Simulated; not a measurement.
# CaC2: the cost of one run

Program: an electronic-structure code. Level of theory: DFT PBE+D3(BJ), scalar-relativistic, plane waves, PAW. These are calculated values, not measurements.

## Step 1: Starting point

The structure is monoclinic, space group C2/m (No. 12). Conventional cell: a = 25.344 Å, b = 16.035 Å, c = 13.848 Å, α = 90.00°, β = 107.12°, γ = 90.00°. Ca (site symmetry 2/m) is surrounded by 2 C at 2.24 Å. C (site symmetry m) is surrounded by 1 Ca at 2.24 Å.

Structure file:

```cif
data_structure
_symmetry_space_group_name_H-M 'C2/m'
_symmetry_Int_Tables_number 12
_cell_length_a 25.3436
_cell_length_b 16.0354
_cell_length_c 13.8475
_cell_angle_alpha 90.000
_cell_angle_beta 107.117
_cell_angle_gamma 90.000
_cell_volume 5378.33
loop_
_atom_site_label
_atom_site_type_symbol
_atom_site_symmetry_multiplicity
_atom_site_Wyckoff_symbol
_atom_site_fract_x
_atom_site_fract_y
_atom_site_fract_z
_atom_site_occupancy
Ca1 Ca 2 a 0.00000 0.00000 0.00000 1
C1 C 4 i 0.00000 0.00000 0.83850 1
```

The structure comes from the Materials Project (structure only).

## Step 2: A single atom displaced

The change: atom 3 (C) moved by 0.04 Å.

input.yaml reads:

```yaml
crystal:
  lattice:
    - [12.67181, -8.017719, 0.0]
    - [12.67181, 8.017719, 0.0]
    - [-4.075561, 0.0, 13.234203]
  atoms:
    - { symbol: Ca, position: [0.0, 0.0, 0.0] }
    - { symbol: C, position: [2.0e-06, 2.0e-06, 0.838498], spin: -1.77 }
    - { symbol: C, position: [1.0017735948, 1.0017735948, 0.161502], spin: 1.77 }
basis:
  ecutwfc: 420
kpoints:
  mp_grid: { grid: [2, 2, 2] }
hamiltonian:
  xc: pbe
  dispersion: d3bj
scf:
  occupations: { method: gaussian, width: 0.02 }
output:
  forces: true
  stress: true
  eigenvalues: true
  populations: true
magnetization:
  spin_polarized: true
```

On the command line:

```
$ dft run input.yaml --threads 1 --pin off --max-ram 2560MiB --backend cpu --events-out ev --progress --plain --runs-dir out
```

What time and memory should one allow on 1 thread of Arm Neoverse N1, shared host?

About 2 min, with a peak of 2 GiB.
